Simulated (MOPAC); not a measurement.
# GaPBr3F3 (Ga(PF3)Br3) at PM3 (COSMO ε = 20, electric field (0, 1, 1.5) V/angstrom, solvent radius 2 angstrom, surface segments 92)

Aim: the vertical ionisation energy of GaPBr3F3 (Ga(PF3)Br3) at PM3 (COSMO ε = 20, electric field (0, 1, 1.5) V/angstrom, solvent radius 2 angstrom, surface segments 92), from 2 runs. 

Program for the calculation: MOPAC 23.2.5.

7 further runs of the same task are left out: 2 that didn't finish, 5 set aside as unsound or not needed.

## (1) Starting point

The species is GaPBr3F3 (8 atoms), meant as a singlet with charge 0. As SMILES, `F[P](F)(F)->[Ga]([Br])([Br])[Br]`. The shape comes from GFN2-xTB, which is rough for such elements, and wasn't checked as a minimum.

Bond lengths: Ga1–P2 2.583 Å, P2–F3 1.574 Å, P2–F4 1.572 Å, P2–F5 1.570 Å, Ga1–Br6 2.286 Å, Ga1–Br7 2.277 Å, Ga1–Br8 2.282 Å. Some angles: Ga1–P2–F3 131.2°, Ga1–P2–F4 126.7°, Ga1–P2–F5 100.5°, F3–P2–F4 96.7°, F3–P2–F5 95.6°, F4–P2–F5 95.8°, P2–Ga1–Br6 86.7°, P2–Ga1–Br7 99.1°, P2–Ga1–Br8 88.6°, Br6–Ga1–Br7 119.3°.

## (2) Energy and forces at PM3 (COSMO ε = 20, electric field (0, 1, 1.5) V/angstrom, solvent radius 2 angstrom, surface segments 92)

mol.mop

```
1SCF PL EPS=20 GRADIENTS NSPA=92 RSOLV=2.0 MULLIK FIELD=(0,1.0,1.5) PM3 AUX(PRECISION=6) THREADS=1
Ga(PF3)Br3
F[P](F)(F)->[Ga]([Br])([Br])[Br]
Ga     0.000900     0.021420    -1.555810
P     -0.109260     0.125830     1.022320
F     -1.298720    -0.134400     2.019840
F      0.708380     1.087420     1.959960
F      0.689290    -1.173950     1.394630
Br     2.272300     0.143560    -1.333400
Br    -1.173000     1.911240    -2.041700
Br    -1.089890    -1.981120    -1.465850
```

On the command line:

```
mopac mol.mop
```

mol.out:

```text
MOPAC v23.2.5
PM3 CALCULATION RESULTS

 *  PM3        - The PM3 Hamiltonian to be used
 *  FIELD      - AN EXTERNAL ELECTRIC FIELD IS TO BE USED
 *  EPS=20     - USE COSMO IMPLICIT SOLVATION MODEL
 *  RSOLV=  2.000
 *  NSPA=   92
 *  1SCF       - DO 1 SCF AND THEN STOP
 *  THREADS=1  - MULTI-THREADING NOT USED
 *  AUX        - OUTPUT AUXILIARY INFORMATION
 *  GRADIENTS  - ALL GRADIENTS TO BE PRINTED
 *  MULLIK     - THE MULLIKEN ANALYSIS TO BE PERFORMED
 *  PL         - MONITOR CONVERGENCE IN DENSITY MATRIX
1SCF PL EPS=20 GRADIENTS NSPA=92 RSOLV=2.0 MULLIK FIELD=(0,1.0,1.5) PM3 AUX(PRECISION=6) THREADS=1
 Ga(PF3)Br3
 F[P](F)(F)->[Ga]([Br])([Br])[Br]
   ATOM   CHEMICAL          X               Y               Z
  NUMBER   SYMBOL      (ANGSTROMS)     (ANGSTROMS)     (ANGSTROMS)

     1      Ga          0.00090000  *   0.02142000  *  -1.55581000  *
     2       P         -0.10926000  *   0.12583000  *   1.02232000  *
     3       F         -1.29872000  *  -0.13440000  *   2.01984000  *
     4       F          0.70838000  *   1.08742000  *   1.95996000  *
     5       F          0.68929000  *  -1.17395000  *   1.39463000  *
     6      Br          2.27230000  *   0.14356000  *  -1.33340000  *
     7      Br         -1.17300000  *   1.91124000  *  -2.04170000  *
     8      Br         -1.08989000  *  -1.98112000  *  -1.46585000  *

          CARTESIAN COORDINATES

    NO.       ATOM           X           Y           Z

     1        Ga          0.0009      0.0214     -1.5558
     2         P         -0.1093      0.1258      1.0223
     3         F         -1.2987     -0.1344      2.0198
     4         F          0.7084      1.0874      1.9600
     5         F          0.6893     -1.1740      1.3946
     6        Br          2.2723      0.1436     -1.3334
     7        Br         -1.1730      1.9112     -2.0417
     8        Br         -1.0899     -1.9811     -1.4659

           Empirical Formula: Ga P F3 Br3  =     8 atoms

      MOLECULAR POINT GROUP   :   C1

      RHF CALCULATION, NO. OF DOUBLY OCCUPIED LEVELS = 25

          THE ELECTRIC FIELD IS   0.00000   1.00000   1.50000 VOLTS/ANGSTROM

 ITERATION   1 PLS= 0.100E+01 0.000E+00 ENERGY     2130.480096 DELTAE 2030.4800956
 ITERATION   2 PLS= 0.129E+01 0.000E+00 ENERGY     -173.796919 DELTAE-2304.2770149
 ITERATION   3 PLS= 0.200E+00 0.000E+00 ENERGY     -272.566717 DELTAE  -98.7697978
 ITERATION   4 PLS= 0.133E+00 0.000E+00 ENERGY     -444.507135 DELTAE -171.9404177
 ITERATION   5 PLS= 0.148E-01 0.000E+00 ENERGY     -337.480770 DELTAE  107.0263649
 ITERATION   6 PLS= 0.184E-01 0.000E+00 ENERGY     -340.029602 DELTAE   -2.5488318
 ITERATION   7 PLS= 0.790E-01 0.000E+00 ENERGY     -334.533232 DELTAE    5.4963700
 ITERATION   8 PLS= 0.121E+00 0.000E+00 ENERGY     -335.822300 DELTAE   -1.2890680
 ITERATION   9 PLS= 0.754E-01 0.000E+00 ENERGY     -343.354121 DELTAE   -7.5318209
 ITERATION  10 PLS= 0.422E-01 0.000E+00 ENERGY     -366.994205 DELTAE  -23.6400844
 ITERATION  11 PLS= 0.371E-01 0.000E+00 ENERGY     -348.582778 DELTAE   18.4114265
 ITERATION  12 PLS= 0.109E-01 0.000E+00 ENERGY     -348.685191 DELTAE   -0.1024126
 ITERATION  13 PLS= 0.258E-02 0.000E+00 ENERGY     -348.704042 DELTAE   -0.0188509
 ITERATION  14 PLS= 0.388E-02 0.000E+00 ENERGY     -348.706283 DELTAE   -0.0022406
 ITERATION  15 PLS= 0.236E-02 0.000E+00 ENERGY     -348.709263 DELTAE   -0.0029801
 ITERATION  16 PLS= 0.219E-02 0.000E+00 ENERGY     -348.743611 DELTAE   -0.0343482
 ITERATION  17 PLS= 0.682E-03 0.000E+00 ENERGY     -348.713564 DELTAE    0.0300465
 ITERATION  18 PLS= 0.255E-03 0.000E+00 ENERGY     -348.713722 DELTAE   -0.0001579
 ITERATION  19 PLS= 0.261E-03 0.000E+00 ENERGY     -348.714146 DELTAE   -0.0004240
 ITERATION  20 PLS= 0.779E-04 0.000E+00 ENERGY     -348.713894 DELTAE    0.0002527
 ITERATION   1 PLS= 0.117E-03 0.000E+00 ENERGY     -367.985612 DELTAE -467.9856123
 ITERATION   2 PLS= 0.121E+00 0.000E+00 ENERGY     -373.061314 DELTAE   -5.0757014
 ITERATION   3 PLS= 0.550E-01 0.000E+00 ENERGY     -374.607555 DELTAE   -1.5462408
 ITERATION   4 PLS= 0.447E-01 0.000E+00 ENERGY     -389.309138 DELTAE  -14.7015834
 ITERATION   5 PLS= 0.266E-01 0.000E+00 ENERGY     -377.070793 DELTAE   12.2383452
 ITERATION   6 PLS= 0.574E-02 0.000E+00 ENERGY     -377.125478 DELTAE   -0.0546849
 ITERATION   7 PLS= 0.486E-02 0.000E+00 ENERGY     -377.229300 DELTAE   -0.1038224
 ITERATION   8 PLS= 0.147E-02 0.000E+00 ENERGY     -377.158557 DELTAE    0.0707427
 ITERATION   9 PLS= 0.590E-03 0.000E+00 ENERGY     -377.159692 DELTAE   -0.0011342
 ITERATION  10 PLS= 0.285E-03 0.000E+00 ENERGY     -377.161252 DELTAE   -0.0015609
 ITERATION  11 PLS= 0.198E-03 0.000E+00 ENERGY     -377.160757 DELTAE    0.0004953
 ITERATION  12 PLS= 0.163E-03 0.000E+00 ENERGY     -377.160905 DELTAE   -0.0001475
 ITERATION  13 PLS= 0.139E-03 0.000E+00 ENERGY     -377.163102 DELTAE   -0.0021974
 ITERATION  14 PLS= 0.573E-04 0.000E+00 ENERGY     -377.161400 DELTAE    0.0017021
 ITERATION  15 PLS= 0.483E-04 0.000E+00 ENERGY     -377.161412 DELTAE   -0.0000121
 ITERATION  16 PLS= 0.384E-04 0.000E+00 ENERGY     -377.161581 DELTAE   -0.0001688
 ITERATION  17 PLS= 0.214E-04 0.000E+00 ENERGY     -377.161452 DELTAE    0.0001289

 -------------------------------------------------------------------------------
 1SCF PL EPS=20 GRADIENTS NSPA=92 RSOLV=2.0 MULLIK FIELD=(0,1.0,1.5) PM3 AUX(PRECISION=6) THREADS=1
 Ga(PF3)Br3
 F[P](F)(F)->[Ga]([Br])([Br])[Br]

     1SCF WAS SPECIFIED, SO BFGS WAS NOT USED
     SCF FIELD WAS ACHIEVED

                              PM3 CALCULATION

          FINAL HEAT OF FORMATION =       -377.16145 KCAL/MOL =   -1578.04352 KJ/MOL
          VAN DER WAALS AREA      =        196.32 SQUARE ANGSTROMS

          DIELECTRIC ENERGY       =         -1.76176 EV
          COSMO AREA              =        196.32 SQUARE ANGSTROMS
          COSMO VOLUME            =        218.30 CUBIC ANGSTROMS

          GRADIENT NORM           =        118.37904          =       41.85331 PER ATOM
          IONIZATION POTENTIAL    =          9.502839 EV
          HOMO LUMO ENERGIES (EV) =         -9.503 -2.133
          NO. OF FILLED LEVELS    =         25
          MOLECULAR WEIGHT        =        397.4160         POINT GROUP:  C1

          MOLECULAR DIMENSIONS (Angstroms)

            Atom       Atom       Distance
           Br     7    F     5     4.97945
            F     4   Br     8     4.80589
            F     3   Br     6     4.73114

          SCF CALCULATIONS        =          2

          WALL-CLOCK TIME         =      0.027 SECONDS
          COMPUTATION TIME        =      0.029 SECONDS

          LARGEST ATOMIC GRADIENTS

          Atom     Label                     Cartesian Gradients           Cartesian Coordinates       |Gradient|
                                           X          Y          Z        X          Y          Z

             2       P                  -0.188     41.924     55.732   -0.10926    0.12583    1.02232     69.740
             8      Br                  11.019     34.937     30.080   -1.08989   -1.98112   -1.46585     47.401
             7      Br                  10.739    -40.092    -14.514   -1.17300    1.91124   -2.04170     43.970
             4       F                  -9.937    -18.315    -32.900    0.70838    1.08742    1.95996     38.944
             6      Br                 -24.778    -19.911    -20.171    2.27230    0.14356   -1.33340     37.647
             1      Ga                   3.443     30.990      2.615    0.00090    0.02142   -1.55581     31.290
             5       F                   9.584    -22.389     -0.538    0.68929   -1.17395    1.39463     24.360
             3       F                   0.118     -7.144    -20.304   -1.29872   -0.13440    2.01984     21.524

       FINAL  POINT  AND  DERIVATIVES

   PARAMETER     ATOM    TYPE            VALUE        GRADIENT
      1          1 Ga    CARTESIAN X     0.000900      3.443083  KCAL/ANGSTROM
      2          1 Ga    CARTESIAN Y     0.021420     30.989973  KCAL/ANGSTROM
      3          1 Ga    CARTESIAN Z    -1.555810      2.614751  KCAL/ANGSTROM
      4          2  P    CARTESIAN X    -0.109260     -0.188291  KCAL/ANGSTROM
      5          2  P    CARTESIAN Y     0.125830     41.924099  KCAL/ANGSTROM
      6          2  P    CARTESIAN Z     1.022320     55.731936  KCAL/ANGSTROM
      7          3  F    CARTESIAN X    -1.298720      0.118158  KCAL/ANGSTROM
      8          3  F    CARTESIAN Y    -0.134400     -7.143618  KCAL/ANGSTROM
      9          3  F    CARTESIAN Z     2.019840    -20.303745  KCAL/ANGSTROM
     10          4  F    CARTESIAN X     0.708380     -9.937033  KCAL/ANGSTROM
     11          4  F    CARTESIAN Y     1.087420    -18.315420  KCAL/ANGSTROM
     12          4  F    CARTESIAN Z     1.959960    -32.900038  KCAL/ANGSTROM
     13          5  F    CARTESIAN X     0.689290      9.583818  KCAL/ANGSTROM
     14          5  F    CARTESIAN Y    -1.173950    -22.389254  KCAL/ANGSTROM
     15          5  F    CARTESIAN Z     1.394630     -0.537853  KCAL/ANGSTROM
     16          6 Br    CARTESIAN X     2.272300    -24.777950  KCAL/ANGSTROM
     17          6 Br    CARTESIAN Y     0.143560    -19.910981  KCAL/ANGSTROM
     18          6 Br    CARTESIAN Z    -1.333400    -20.171386  KCAL/ANGSTROM
     19          7 Br    CARTESIAN X    -1.173000     10.739139  KCAL/ANGSTROM
     20          7 Br    CARTESIAN Y     1.911240    -40.092032  KCAL/ANGSTROM
     21          7 Br    CARTESIAN Z    -2.041700    -14.514038  KCAL/ANGSTROM
     22          8 Br    CARTESIAN X    -1.089890     11.019076  KCAL/ANGSTROM
     23          8 Br    CARTESIAN Y    -1.981120     34.937232  KCAL/ANGSTROM
     24          8 Br    CARTESIAN Z    -1.465850     30.080373  KCAL/ANGSTROM

   ATOM   CHEMICAL          X               Y               Z
  NUMBER   SYMBOL      (ANGSTROMS)     (ANGSTROMS)     (ANGSTROMS)

     1      Ga          0.00090000  *   0.02142000  *  -1.55581000  *
     2       P         -0.10926000  *   0.12583000  *   1.02232000  *
     3       F         -1.29872000  *  -0.13440000  *   2.01984000  *
     4       F          0.70838000  *   1.08742000  *   1.95996000  *
     5       F          0.68929000  *  -1.17395000  *   1.39463000  *
     6      Br          2.27230000  *   0.14356000  *  -1.33340000  *
     7      Br         -1.17300000  *   1.91124000  *  -2.04170000  *
     8      Br         -1.08989000  *  -1.98112000  *  -1.46585000  *

                             CARTESIAN COORDINATES

   1   Ga        0.000900000     0.021420000    -1.555810000
   2    P       -0.109260000     0.125830000     1.022320000
   3    F       -1.298720000    -0.134400000     2.019840000
   4    F        0.708380000     1.087420000     1.959960000
   5    F        0.689290000    -1.173950000     1.394630000
   6   Br        2.272300000     0.143560000    -1.333400000
   7   Br       -1.173000000     1.911240000    -2.041700000
   8   Br       -1.089890000    -1.981120000    -1.465850000

           Empirical Formula: Ga P F3 Br3  =     8 atoms

      MOLECULAR POINT GROUP   :   C1

                  EIGENVALUES
 -31.75264 -26.30667 -25.21114 -24.78214 -21.85109 -20.61387 -20.42931 -19.91377
 -19.31669 -19.01036 -18.76227 -18.06106 -17.94364 -17.29275 -15.71981 -14.16840
 -13.02646 -12.19879 -12.10648 -11.99047 -11.66071 -11.65423 -10.21525  -9.56106
  -9.50284  -2.13252  -1.77190  -1.37658  -1.13929   0.02459   0.52801   0.56892

              NET ATOMIC CHARGES AND DIPOLE CONTRIBUTIONS

  ATOM NO.   TYPE          CHARGE      No. of ELECS.   s-Pop       p-Pop
    1         Ga           0.556347        2.4437     1.58773     0.85592
    2          P           1.163224        3.8368     1.80201     2.03476
    3          F          -0.394060        7.3941     1.71905     5.67501
    4          F          -0.443631        7.4436     1.73591     5.70772
    5          F          -0.292163        7.2922     1.68288     5.60929
    6         Br          -0.649844        7.6498     1.74815     5.90169
    7         Br          -0.682073        7.6821     1.76543     5.91664
    8         Br           0.742199        6.2578     1.96112     4.29668
 DIPOLE           X         Y         Z       TOTAL
 POINT-CHG.    -7.762   -13.427    -2.777    15.756
 HYBRID         1.066     0.321     0.428     1.193
 SUM           -6.695   -13.106    -2.349    14.904

          ATOMIC ORBITAL ELECTRON POPULATIONS

     Atom    s        px        py        pz
    1 Ga   1.58773   0.36062   0.30197   0.19333
    2  P   1.80201   0.59108   0.63372   0.80996
    3  F   1.71905   1.83521   1.95548   1.88432
    4  F   1.73591   1.91286   1.88686   1.90800
    5  F   1.68288   1.88430   1.78442   1.94057
    6 Br   1.74815   1.95369   1.97872   1.96929
    7 Br   1.76543   1.96435   1.97436   1.97793
    8 Br   1.96112   1.63831   0.72599   1.93238

           MULLIKEN POPULATION ANALYSIS

        MULLIKEN POPULATIONS AND CHARGES

      NO.  ATOM   POPULATION      CHARGE
        1   Ga     2.203532      0.796468
        2    P     3.867880      1.132120
        3    F     7.419390     -0.419390
        4    F     7.470898     -0.470898
        5    F     7.316488     -0.316488
        6   Br     7.717628     -0.717628
        7   Br     7.750100     -0.750100
        8   Br     6.254083      0.745917

 *                    *
 * JOB ENDED NORMALLY *
 *                    *

 TOTAL JOB TIME:             0.04 SECONDS

 == MOPAC DONE ==
```

It took 0.06 s on 1 thread of Arm Neoverse N1, shared host.

[end of part 1 of 2]
